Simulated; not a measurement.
**NBrO (nitrosyl bromide): BLYP/STO-3G**

What is the energy change on altering one bond length of NBrO (nitrosyl bromide) at BLYP/STO-3G? 

Program for the calculation: unnamed code.

51 further runs of the same task are left out: 13 that didn't finish, 38 set aside as unsound or not needed.

**1. Starting point**

NBrO: 3 atoms, total charge 0, spin state singlet. SMILES: `O=NBr`. Geometry: relaxed at GFN2-xTB.

Bond lengths: O1–N2 1.157 Å, N2–Br3 1.983 Å. Angles: O1–N2–Br3 116.9°.

**2. A single-point energy at BLYP/STO-3G**

The input, in.yaml:

```yaml
crystal:
  periodic: [false, false, false]
  atoms:
    - {symbol: O, position_ang: [0.940720, -0.638530, 0.448830]}
    - {symbol: N, position_ang: [-0.074760, -0.582070, -0.103500]}
    - {symbol: Br, position_ang: [-0.865960, 1.220600, -0.345330]}
basis:
  gaussian: {orbitals: STO-3G}
accuracy: high
hamiltonian: {xc: {name: BLYP}}
```

On the command line:

```bash
dft run in.yaml --threads 1 --pin off --max-ram 2610MiB --events-out events.jsonl --progress --plain --runs-dir runs
```

Output:

```text
Warning: RAYON_NUM_THREADS=1 ignored (pool sized by the plan → 1); use --threads N
Functional definition: BLYP
  name "BLYP"
  parameter beta = 0.0042
  parameter a = 0.04918
  parameter b = 0.132
  parameter c = 0.2533
  parameter d = 0.349
  exchange = b88_x(beta = beta)
  correlation = lyp_c(a = a, b = b, c = c, d = d)
396 factors; integrals over basis functions are off by at most 2.2e-8 eV
mean field evaluation 1: about -72761.2669 eV, gradient 1.7e1 eV
mean field evaluation 2: about -72709.1037 eV, gradient 8.4e1 eV
mean field evaluation 4: about -72762.8032 eV, gradient 7.0e0 eV
mean field evaluation 8: about -72762.9955 eV, gradient 9.4e-2 eV
mean field evaluation 16: about -72762.9564 eV, gradient 6.6e-6 eV
mean field -72762.95644042 eV, -2673.9893286820 hartree, gradient 3.6e-8 eV, S^2 0.000000; 0 other end points of the search recorded, 0 dependent functions left out
reference -72762.95646800 eV, -2673.9893296955 hartree; 25, 25 occupied and 3, 3 virtual orbitals, 396 factors
Total energy: -72762.95646800 eV, -2673.9893296955 hartree
```

Run time: 1.2 s. Hardware: 1 thread of Arm Neoverse V1, shared host; peak memory 0.092 GiB.

**3. The distorted shape, same level**

The input, job.yaml:

```yaml
crystal:
  periodic: [false, false, false]
  atoms:
    - symbol: O
      position_ang: [1.138512, -1.089179, 0.509285]
    - symbol: "N"
      position_ang: [0.123032, -1.032719, -0.043045]
    - symbol: Br
      position_ang: [-0.865960, 1.220600, -0.345330]
basis:
  gaussian: {orbitals: STO-3G}
hamiltonian: {xc: {name: BLYP}}
accuracy: high
```

On the command line:

```bash
dft run job.yaml --threads 1 --pin off --max-ram 2610MiB --events-out events.jsonl --progress --plain --runs-dir runs
```

Output, cut to the lines that bear on the results:

```text
Warning: RAYON_NUM_THREADS=1 ignored (pool sized by the plan → 1); use --threads N
[... 9 set-up lines as earlier in the session ...]
384 factors; integrals over basis functions are off by at most 2.2e-8 eV
mean field evaluation 1: about -72756.4943 eV, gradient 2.6e1 eV
mean field evaluation 2: about -72665.7071 eV, gradient 7.8e1 eV
mean field evaluation 4: about -72698.2771 eV, gradient 8.2e1 eV
mean field evaluation 8: about -72758.8298 eV, gradient 3.5e1 eV
mean field evaluation 16: about -72762.6508 eV, gradient 2.3e-6 eV
mean field evaluation 32: about -72738.3394 eV, gradient 6.0e1 eV
mean field evaluation 64: about -72759.2575 eV, gradient 2.3e1 eV
mean field -72762.65080281 eV, -2673.9780967071 hartree, gradient 3.2e-8 eV, S^2 0.000000; 4 other end points of the search recorded, 0 dependent functions left out
reference -72762.65083223 eV, -2673.9780977885 hartree; 25, 25 occupied and 3, 3 virtual orbitals, 384 factors
Total energy: -72762.65083223 eV, -2673.9780977885 hartree
```

Run time: 2.9 s. Hardware: 1 thread of Arm Neoverse V1, shared host; peak memory 0.092 GiB.

**4. What came out**

Level: BLYP/STO-3G.

```
                                                          quantity           value
                                         first shape: total energy  -2673.98933 Eh
                                     distorted shape: total energy  -2673.97810 Eh
energy change with the N2–Br3 bond stretched from 1.983 to 2.479 Å        0.306 eV
```

What this shows: With the N2–Br3 bond stretched from 1.983 to 2.479 Å the energy rises by 0.31 eV (29.5 kJ/mol). The first shape isn't relaxed at this level, so the change isn't measured from a minimum. The minimal basis adds a large error of its own.
